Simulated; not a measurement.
# Ba: a trial structure relaxed, part 3 of 3

Where does this trial cell of Ba go when cell and atoms are let free?

DFT PBE, scalar-relativistic, plane waves, PAW. Earlier steps stand in the parts before.

## 4. Final relaxation

The end of the coarse run is the new start.

Input file input.yaml:

```yaml
crystal:
  lattice:
    - [7.0374121749, 0.0, 0.0]
    - [-3.5187060875, 6.0945777204, 0.0]
    - [0.0, 0.0, 23.8]
  atoms:
    - { symbol: Ba, position: [0.3333333333, 0.6666666667, 0.2941176471] }
    - { symbol: Ba, position: [0.6666666667, 0.3333333333, 0.2941176471] }
  periodic: [true, true, false]
basis:
  ecutwfc: 420
kpoints:
  mp_grid: { grid: [12, 12, 1] }
hamiltonian:
  xc: pbe
scf:
  occupations: { method: gaussian, width: 0.1 }
output:
  forces: true
  stress: true
  eigenvalues: true
  write_density: true
  write_potential: true
  elf: true
  volumetric_format: npy
relax:
  adjacent_minimum: "off"
  f_tol: 0.01
  max_steps: 80
  cell: { stress_2d_tol: 0.02 }
```

The run is started by

```console
dft run input.yaml --threads 1 --pin off --max-ram 2048MiB --backend cpu --events-out ev --progress --plain --runs-dir out
```

What it wrote, cut to the lines that bear on the results:

```text
Warning: RAYON_NUM_THREADS=1 ignored (pool sized by the plan → 1); use --threads N
[...]
Pseudopotentials: kind: paw
Pseudopotential: Ba, paw, valence charge 10, recommended cutoff 420 eV (normal), Ba.paw
Functional definition: PBE
[...]
Crystal: 2 atoms, lattice volume = 1020.783 Å³
Basis set: ecut = 420 eV, 19933 PW (Γ), exchange–correlation on 96×96×320 points (8 copies of the dense FFT grid, shifted against one another)
[...]
--- Relaxed structure (4 steps of the walk, 4 accepted, 1 SCFs on fresh bases) ---
  F+E_penalty+E_count = -11896.52048388 eV   max|allowed force component| = 9.252e-18 eV/Å   (the final SCF, on the basis selected at the relaxed cell)
  cell:  # Å, volume = 1240.3821 Å³
    - [7.757538623243602, 3.182154189289222e-11, 0.0]
    - [-3.878769311649359, 6.718225518552007, 0.0]
    - [0.0, 0.0, 23.8]
  atoms:
    - { symbol: Ba, position: [0.33333333333333326, 0.6666666666666665, 0.2941176471] }
    - { symbol: Ba, position: [0.6666666666666665, 0.3333333333333333, 0.2941176471] }
```

It took 2.4 min on 1 thread of Arm Neoverse V1, shared host; peak memory 1 GiB.

Relaxation path:

| step | energy from step 1 (eV/cell) | largest force component (eV/Å) | area (Å²) |
| --- | --- | --- | --- |
| 1 | 0.0000 | 0.0000 | 42.890 |
| 2 | -0.0074 | 0.0000 | 43.305 |
| 3 | -0.0634 | 0.0000 | 47.609 |
| 4 | -0.0821 | 0.0000 | 52.117 |
| 5 | -0.0829 | 0.0000 | 52.117 |

Step 1 is the start. The plane-wave basis is chosen anew at step 5, where the geometry repeats and the energy can jump.

|  | before | after |
| --- | --- | --- |
| a (Å) | 7.037 | 7.758 |
| b (Å) | 7.037 | 7.758 |
| γ (°) | 120.0 | 120.0 |
| area (Å²/atom) | 21.45 | 26.06 |
| thickness between outermost nuclei (Å) | 0.00 | 0.00 |
| shortest distance (Å) | 4.063 | 4.479 |
| layer group | p6/mmm (No. 80) | p6/mmm (No. 80) |

Density in a lattice plane of the grid's cell (edges 7.76 and 7.76 Å, at 0.294 of the third edge), which holds Ba.

Values in e/Å³, 12 rows by 12 columns:
```
0.00 0.01 0.01 0.02 0.05 0.08 0.08 0.05 0.02 0.01 0.01 0.00
0.01 0.01 0.02 0.06 0.27 0.51 0.26 0.06 0.02 0.01 0.01 0.01
0.01 0.02 0.06 0.53 1.34 1.36 0.52 0.06 0.02 0.01 0.01 0.01
0.03 0.05 0.27 1.34 0.20 1.34 0.27 0.05 0.03 0.02 0.02 0.02
0.05 0.08 0.51 1.36 1.34 0.53 0.08 0.05 0.05 0.06 0.06 0.05
0.06 0.08 0.26 0.52 0.27 0.08 0.06 0.08 0.27 0.52 0.26 0.08
0.05 0.05 0.06 0.06 0.05 0.05 0.08 0.53 1.34 1.36 0.51 0.08
0.03 0.02 0.02 0.02 0.03 0.05 0.27 1.34 0.20 1.34 0.27 0.05
0.01 0.01 0.01 0.01 0.02 0.06 0.52 1.36 1.34 0.53 0.06 0.02
0.01 0.01 0.01 0.01 0.02 0.06 0.26 0.51 0.27 0.06 0.02 0.01
0.00 0.00 0.01 0.01 0.02 0.05 0.08 0.08 0.05 0.02 0.01 0.01
0.00 0.00 0.01 0.01 0.03 0.05 0.06 0.05 0.03 0.01 0.01 0.00
```
Columns run along the first of these edges and rows up along the second, over one cell in 12 and 12 even steps from the bottom left corner. Atoms in the plane (fractional): Ba at (0.33, 0.67), Ba at (0.67, 0.33).

ELF in the same plane.

Ten even steps from ' ' (0.02) to '@' (0.88):
```
......::::====++++====----====++++==--::........
......::::::::......::::::....::::--::::........
..::::::::......--++****==::......::::::::......
------::....--##@@@@@@@@##==......------::::::::
++++--....==%%@@%%##%%@@%%==....--++++----::--==
**++::..--%%@@++    ##@@##::..--****==--::::--++
##++::::**@@##    --@@@@==..--**##==::......--++
##++::--##@@##==++@@@@++::--****--..........::++
##==::--##@@@@@@@@%%==::==**++::..::----::..::++
##==::::++%%%%%%++--::==**==::--++%%%%%%++::::==
##++::..::----::..::++**==::==%%@@@@@@@@##--::==
##++::..........--****--::++@@@@++==##@@##--::++
##++--......::==##**--..==@@@@--    ##@@**::::++
**++--::::--==****--..::##@@##    ++@@%%--..::++
++==--::----++++--....==%%@@%%##%%@@%%==....--++
--::::::::------......==##@@@@@@@@##--....::----
........::::::::......::==****++--......::::::::
..........::::--::::....::::::......::::::::....
..........::--==++++====----====++++====::::....
  ......::--++**##################**++--::......
```
Columns run along the first of these edges and rows up along the second, over one cell in 24 and 20 even steps from the bottom left corner. Atoms in the plane (fractional): Ba at (0.33, 0.67), Ba at (0.67, 0.33).

Both are smooth fields of the valence electrons: close to the nuclei they are not physical.

The highest ELF values outside the cores: 0.70 outside the outer layer, 2.6 Å from Ba.

## 5. Relaxation repeated from the relaxed cell

input.yaml: that of step 4 with these lines changed.

```diff
@@ -2,4 +2,4 @@
   lattice:
-    - [7.0374121749, 0.0, 0.0]
-    - [-3.5187060875, 6.0945777204, 0.0]
+    - [7.7575386232, 0.0, 0.0]
+    - [-3.8787693116, 6.7182255186, 0.0]
     - [0.0, 0.0, 23.8]
```

The run is started by

```console
dft run input.yaml --threads 1 --pin off --max-ram 2048MiB --backend cpu --events-out ev --progress --plain --runs-dir out
```

What it wrote, cut to the lines that bear on the results:

```text
Warning: RAYON_NUM_THREADS=1 ignored (pool sized by the plan → 1); use --threads N
[...]
Pseudopotentials: kind: paw
Pseudopotential: Ba, paw, valence charge 10, recommended cutoff 420 eV (normal), Ba.paw
Functional definition: PBE
[...]
Crystal: 2 atoms, lattice volume = 1240.382 Å³
Basis set: ecut = 420 eV, 24253 PW (Γ), exchange–correlation on 108×108×320 points (8 copies of the dense FFT grid, shifted against one another)
[...]
--- Relaxed structure (1 steps of the walk, 1 accepted, 1 SCFs on fresh bases) ---
  F+E_penalty+E_count = -11896.52048388 eV   max|allowed force component| = 2.313e-17 eV/Å   (the final SCF, on the basis selected at the relaxed cell)
  cell:  # Å, volume = 1240.3821 Å³
    - [7.757538623240324, 0.0, 0.0]
    - [-3.878769311620162, 6.718225518565079, 0.0]
    - [0.0, 0.0, 23.8]
  atoms:
    - { symbol: Ba, position: [0.3333333333333333, 0.6666666666666666, 0.2941176471] }
    - { symbol: Ba, position: [0.6666666666666666, 0.3333333333333333, 0.2941176471] }
```

It took 74 s on 1 thread of Arm Neoverse V1, shared host; peak memory 1 GiB.

Relaxation path:

| step | energy from step 1 (eV/cell) | largest force component (eV/Å) | area (Å²) |
| --- | --- | --- | --- |
| 1 | 0.0000 | 0.0000 | 52.117 |
| 2 | 0.0000 | 0.0000 | 52.117 |

Step 1 is the start. The plane-wave basis is chosen anew at step 2, where the geometry repeats and the energy can jump.

|  | before | after |
| --- | --- | --- |
| a (Å) | 7.758 | 7.758 |
| b (Å) | 7.758 | 7.758 |
| γ (°) | 120.0 | 120.0 |
| area (Å²/atom) | 26.06 | 26.06 |
| thickness between outermost nuclei (Å) | 0.00 | 0.00 |
| shortest distance (Å) | 4.479 | 4.479 |
| layer group | p6/mmm (No. 80) | p6/mmm (No. 80) |

Density in a lattice plane of the grid's cell (edges 7.76 and 7.76 Å, at 0.294 of the third edge), which holds Ba.

Values in e/Å³, 12 rows by 12 columns:
```
0.00 0.01 0.01 0.02 0.05 0.08 0.08 0.05 0.02 0.01 0.01 0.00
0.01 0.01 0.02 0.06 0.27 0.51 0.26 0.06 0.02 0.01 0.01 0.01
0.01 0.02 0.06 0.53 1.34 1.36 0.52 0.06 0.02 0.01 0.01 0.01
0.03 0.05 0.27 1.34 0.20 1.34 0.27 0.05 0.03 0.02 0.02 0.02
0.05 0.08 0.51 1.36 1.34 0.53 0.08 0.05 0.05 0.06 0.06 0.05
0.06 0.08 0.26 0.52 0.27 0.08 0.06 0.08 0.27 0.52 0.26 0.08
0.05 0.05 0.06 0.06 0.05 0.05 0.08 0.53 1.34 1.36 0.51 0.08
0.03 0.02 0.02 0.02 0.03 0.05 0.27 1.34 0.20 1.34 0.27 0.05
0.01 0.01 0.01 0.01 0.02 0.06 0.52 1.36 1.34 0.53 0.06 0.02
0.01 0.01 0.01 0.01 0.02 0.06 0.26 0.51 0.27 0.06 0.02 0.01
0.00 0.00 0.01 0.01 0.02 0.05 0.08 0.08 0.05 0.02 0.01 0.01
0.00 0.00 0.01 0.01 0.03 0.05 0.06 0.05 0.03 0.01 0.01 0.00
```
Columns run along the first of these edges and rows up along the second, over one cell in 12 and 12 even steps from the bottom left corner. Atoms in the plane (fractional): Ba at (0.33, 0.67), Ba at (0.67, 0.33).

ELF in the same plane.

Ten even steps from ' ' (0.02) to '@' (0.88):
```
......::::====++++====----====++++==--::........
......::::::::......::::::....::::--::::........
..::::::::......--++****==::......::::::::......
------::....--##@@@@@@@@##==......------::::::::
++++--....==%%@@%%##%%@@%%==....--++++----::--==
**++::..--%%@@++    ##@@##::..--****==--::::--++
##++::::**@@##    --@@@@==..--**##==::......--++
##++::--##@@##==++@@@@++::--****--..........::++
##==::--##@@@@@@@@%%==::==**++::..::----::..::++
##==::::++%%%%%%++--::==**==::--++%%%%%%++::::==
##++::..::----::..::++**==::==%%@@@@@@@@##--::==
##++::..........--****--::++@@@@++==##@@##--::++
##++--......::==##**--..==@@@@--    ##@@**::::++
**++--::::--==****--..::##@@##    ++@@%%--..::++
++==--::----++++--....==%%@@%%##%%@@%%==....--++
--::::::::------......==##@@@@@@@@##--....::----
........::::::::......::==****++--......::::::::
..........::::--::::....::::::......::::::::....
..........::--==++++====----====++++====::::....
  ......::--++**##################**++--::......
```
Columns run along the first of these edges and rows up along the second, over one cell in 24 and 20 even steps from the bottom left corner. Atoms in the plane (fractional): Ba at (0.33, 0.67), Ba at (0.67, 0.33).

Both are smooth fields of the valence electrons: close to the nuclei they are not physical.

Outside the cores ELF peaks at 0.70 outside the outer layer, 2.6 Å from Ba.

## 6. Outcome

The summary covers parts 1 to 3. Changes of volume or cell count from the first structure of part 1.

| quantity | value |
| --- | --- |
| symmetry at the end (tolerance 0.05 Å) | layer group p6/mmm (No. 80) |
| relaxed cell | a = 7.758 Å, b = 7.758 Å, γ = 120.0° |
| area | 26.06 Å²/atom |
| thickness between outermost nuclei | 0.00 Å |
| energy over the standard state | +1.29 eV/atom |
| gap on the mesh | none (metal) |

The layer group p6/mmm (No. 80) is kept, and the area per atom grows by 68.2 % from the first guess. It lies above the element's standard state, so it is metastable at best. No finished test with a distortion of lower symmetry is shown, so the end may be a saddle point.
